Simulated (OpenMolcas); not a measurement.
# Os⁵⁺ among point charges: CASSCF and CASPT2 levels and susceptibility, part 2 of 2

How does a field of 5 point charges split the states of Os⁵⁺, and what χT follows?

OpenMolcas 26.06; ANO-RCC-VDZP, DKH2, active space 3 electrons in 5 orbitals (5d), orbitals: per spin and parity. Surroundings: 5 point charges of -2 e arranged as a trigonal bipyramid (D3h), 1.76 Å from the ion, with the axial distance 1.989 Å. The steps go on from the part before.

## 6. CASPT2: IPEA 0.25, imaginary shift 0.1 (closed shells correlated: 4f 5s 5p)

The input, a.inp:

```
>>> COPY JOB001 $Project.JobIph
&CASPT2
Multistate=10 1 2 3 4 5 6 7 8 9 10
NoMult
Frozen=23
IPEA=0.25
Imaginary=0.1
MaxIter=60
WThr=0.0 0.3 0.05
PrWF=0.5
NoMix
>>> COPY JOB002 $Project.JobIph
&CASPT2
Multistate=40 1 2 3 4 5 6 7 8 9 10 11 12 13 14 15 16 17 18 19 20 21 22
23 24 25 26 27 28 29 30 31 32 33 34 35 36 37 38 39 40
NoMult
Frozen=23
IPEA=0.25
Imaginary=0.1
MaxIter=60
WThr=0.0 0.3 0.05
PrWF=0.5
NoMix
```

The program printed:

```text
Orbital specifications:
      -----------------------

      Symmetry species                           1
                                                 a
      Frozen orbitals                           23
      Inactive orbitals                         11
      Active orbitals                            5
      Secondary orbitals                        29
      Deleted orbitals                           0
      Number of basis functions                 68
Type of calculation                        SS-CASPT2
      Fock operator                              state-specific
      IPEA shift                                 0.25
      Real shift                                 0.00
      Imaginary shift                            0.10
      The input orbitals will be transformed to quasi-canonical
Reference energy:      -17246.6485016730
      E2 (Non-variational):      -0.6491050619
      Shift correction:          -0.0000811129
      E2 (Variational):          -0.6491861747
      Total energy:          -17247.2976878477
      Residual norm:              0.0000009885
      Reference weight:           0.94172
      Contributions to the CASPT2 correlation energy
      Active & Virtual Only:         -0.0095293082
      One Inactive Excited:          -0.1196723733
      Two Inactive Excited:          -0.5199033803
Reference energy:      -17246.6485016584
      E2 (Non-variational):      -0.6496623969
      Shift correction:          -0.0000820233
      E2 (Variational):          -0.6497444202
      Total energy:          -17247.2982460786
      Residual norm:              0.0000000312
      Reference weight:           0.94152
      Contributions to the CASPT2 correlation energy
      Active & Virtual Only:         -0.0096639518
      One Inactive Excited:          -0.1200772175
      Two Inactive Excited:          -0.5199212277
::    CASPT2 Root  1     Total energy: -17247.29768785
::    CASPT2 Root  2     Total energy: -17247.29824608
::    CASPT2 Root  3     Total energy: -17247.26240496
::    CASPT2 Root  4     Total energy: -17247.26240336
::    CASPT2 Root  5     Total energy: -17247.25051579
::    CASPT2 Root  6     Total energy: -17247.25032786
::    CASPT2 Root  7     Total energy: -17247.24681190
::    CASPT2 Root  8     Total energy: -17247.20866958
::    CASPT2 Root  9     Total energy: -17247.20866714
::    CASPT2 Root 10     Total energy: -17247.20080740
Orbital specifications:
      -----------------------

      Symmetry species                           1
                                                 a
      Frozen orbitals                           23
      Inactive orbitals                         11
      Active orbitals                            5
      Secondary orbitals                        29
      Deleted orbitals                           0
      Number of basis functions                 68
Type of calculation                        SS-CASPT2
      Fock operator                              state-specific
      IPEA shift                                 0.25
      Real shift                                 0.00
      Imaginary shift                            0.10
      The input orbitals will be transformed to quasi-canonical
Reference energy:      -17246.5841293906
      E2 (Non-variational):      -0.6531741639
      Shift correction:          -0.0000897157
      E2 (Variational):          -0.6532638796
      Total energy:          -17247.2373932701
      Residual norm:              0.0000006222
      Reference weight:           0.94044
      Contributions to the CASPT2 correlation energy
      Active & Virtual Only:         -0.0129772946
      One Inactive Excited:          -0.1182852249
      Two Inactive Excited:          -0.5219116443
Reference energy:      -17246.5841293899
      E2 (Non-variational):      -0.6531752000
      Shift correction:          -0.0000897289
      E2 (Variational):          -0.6532649289
      Total energy:          -17247.2373943188
      Residual norm:              0.0000006141
      Reference weight:           0.94044
      Contributions to the CASPT2 correlation energy
      Active & Virtual Only:         -0.0129780838
      One Inactive Excited:          -0.1182855003
      Two Inactive Excited:          -0.5219116158
::    CASPT2 Root  1     Total energy: -17247.23739327
::    CASPT2 Root  2     Total energy: -17247.23739432
::    CASPT2 Root  3     Total energy: -17247.23081681
::    CASPT2 Root  4     Total energy: -17247.23080555
::    CASPT2 Root  5     Total energy: -17247.22824725
::    CASPT2 Root  6     Total energy: -17247.22821950
::    CASPT2 Root  7     Total energy: -17247.22846552
::    CASPT2 Root  8     Total energy: -17247.21654559
::    CASPT2 Root  9     Total energy: -17247.20306061
::    CASPT2 Root 10     Total energy: -17247.20286864
::    CASPT2 Root 11     Total energy: -17247.19989878
::    CASPT2 Root 12     Total energy: -17247.19903711
::    CASPT2 Root 13     Total energy: -17247.19145252
::    CASPT2 Root 14     Total energy: -17247.19145221
::    CASPT2 Root 15     Total energy: -17247.18584475
::    CASPT2 Root 16     Total energy: -17247.18584296
::    CASPT2 Root 17     Total energy: -17247.18880839
::    CASPT2 Root 18     Total energy: -17247.18880418
::    CASPT2 Root 19     Total energy: -17247.17889272
::    CASPT2 Root 20     Total energy: -17247.17146243
::    CASPT2 Root 21     Total energy: -17247.17090680
::    CASPT2 Root 22     Total energy: -17247.16377380
::    CASPT2 Root 23     Total energy: -17247.16376911
::    CASPT2 Root 24     Total energy: -17247.16225153
::    CASPT2 Root 25     Total energy: -17247.14804166
::    CASPT2 Root 26     Total energy: -17247.14802471
::    CASPT2 Root 27     Total energy: -17247.14413418
::    CASPT2 Root 28     Total energy: -17247.14399668
::    CASPT2 Root 29     Total energy: -17247.12782603
::    CASPT2 Root 30     Total energy: -17247.12780548
```

This run: 18 s of run time, 1 thread of Arm Neoverse V1, shared host.

SS-CASPT2: lowest energy less the reference's lowest, -0.6495 hartree; reference weights 0.933 to 0.942.

States without spin-orbit coupling:

```
state  degeneracy  E (cm-1)  free-ion L (%)
   4E           2         0         F (100)
   4E           2      7805          F (96)
  4A1           1     10414         F (100)
  4A2           1     10456         F (100)
  4A2           1     11227          F (79)
   2E           2     13294          G (43)
   2E           2     14739          G (70)
  2A1           1     15254          G (77)
   2E           2     15305          G (71)
  2A2           1     17870          H (50)
   4E           2     19599          P (96)
   2E           2     20851          H (63)
  4A2           1     21324          P (79)
  2A2           1     21523          G (90)
  2A1           1     21713          G (90)
   2E           2     23377         H (100)
   2E           2     23958          P (64)
   2E           2     24608          G (44)
  2A2           1     26134          H (47)
  2A1           1     27765          H (91)
  2A2           1     27886          H (91)
   2E           2     29453          H (46)
  2A1           1     29786          D (77)
   2E           2     32907          H (70)
```

With spin-orbit coupling:

```tsv
E (cm-1)	Degeneracy	Label	2S+1	g
0	2	E1/2	4	0.87 0.87 1.18
490	2	E3/2	4	0.00 0.00 1.97
6400	2	E1/2	4	0.00 0.00 5.80
8930	2	E1/2	4	1.86 3.07 3.07
11220	2	E3/2	4	0.00 0.00 1.80
11440	2	E1/2	4	0.01 0.01 9.53
13690	2	E3/2	4	0.00 0.00 4.42
14320	2	E1/2	4	1.29 4.37 4.37
15730	2	E3/2	4	0.00 0.00 2.64
16090	2	E1/2	4	0.10 0.10 6.03
16150	2	E1/2	2	0.26 0.26 6.39
17030	2	E1/2	2	0.69 0.69 1.92
17580	2	E1/2	4	0.15 0.15 4.80
19140	2	E1/2	4	1.83 2.69 2.69
19270	2	E3/2	2	0.00 0.00 10.35
20880	2	E3/2	2	0.00 0.00 3.58
21430	2	E1/2	2	0.83 1.55 1.55
25280	2	E1/2	2	1.30 1.85 1.85
25490	2	E1/2	4	0.15 0.15 7.14
25770	2	E1/2	2	0.20 0.20 6.31
26060	2	E3/2	4	0.00 0.00 4.28
26740	2	E3/2	2	0.00 0.00 3.29
28760	2	E1/2	2	1.70 3.19 3.19
29160	2	E1/2	4	0.00 0.00 6.49
```

Powder χT (cm³ K/mol): 0.09 at 2 K, 0.09 at 5 K, 0.09 at 10 K, 0.09 at 20 K, 0.10 at 50 K, 0.10 at 100 K, 0.11 at 150 K, 0.12 at 200 K, 0.12 at 250 K, 0.13 at 300 K.

## 7. The methods side by side

A. CASSCF
B. SS-CASPT2, IPEA 0.25, imaginary shift 0.1 (closed shells correlated: 4f 5s 5p)

```
method  ground state  first state of that spin (cm-1)  first gap with spin-orbit (cm-1)  χT at 300 K
     A            4E                          4E 8146                             529.5         0.14
     B            4E                          4E 7805                             487.2         0.13
```

## 8. Outcome

This closing draws on all 2 parts.

| quantity | value |
| --- | --- |
| method | SS-CASPT2, IPEA 0.25, imaginary shift 0.1 (closed shells correlated: 4f 5s 5p) |
| spin-free ground state | 4E, 2-fold in its orbital part |
| first state of the same spin within the active space | 4E at 7810 cm⁻¹ |
| lowest level | 2-fold E1/2, g = 0.87, 0.87, 1.18 |
| next level | 487.2 cm⁻¹ |
| χT at 300 K | 0.13 cm³ K/mol |
| effective moment at 300 K | 1.02 μB |

Cost by method:

```
                                                 method  time of its own steps  time with the reference
                                              A. CASSCF                   12 s                     12 s
B. SS-CASPT2, IPEA 0.25, imaginary shift 0.1, +4f 5s 5p                   18 s                     30 s
```

Times are of one thread on a shared host.

What this shows: The spin-free ground state (4E) comes to 100 % from free-ion F terms and keeps the highest spin of the shell. χT at 300 K is 0.13, against 1.88 cm³ K/mol for the spin alone, so spin-orbit coupling lowers it. CASPT2 does not keep the components of a term degenerate, and the means are used. The field of point charges can differ much from that of real complexes. Point charges carry no covalency, so the field is a model and not that of real ligands.
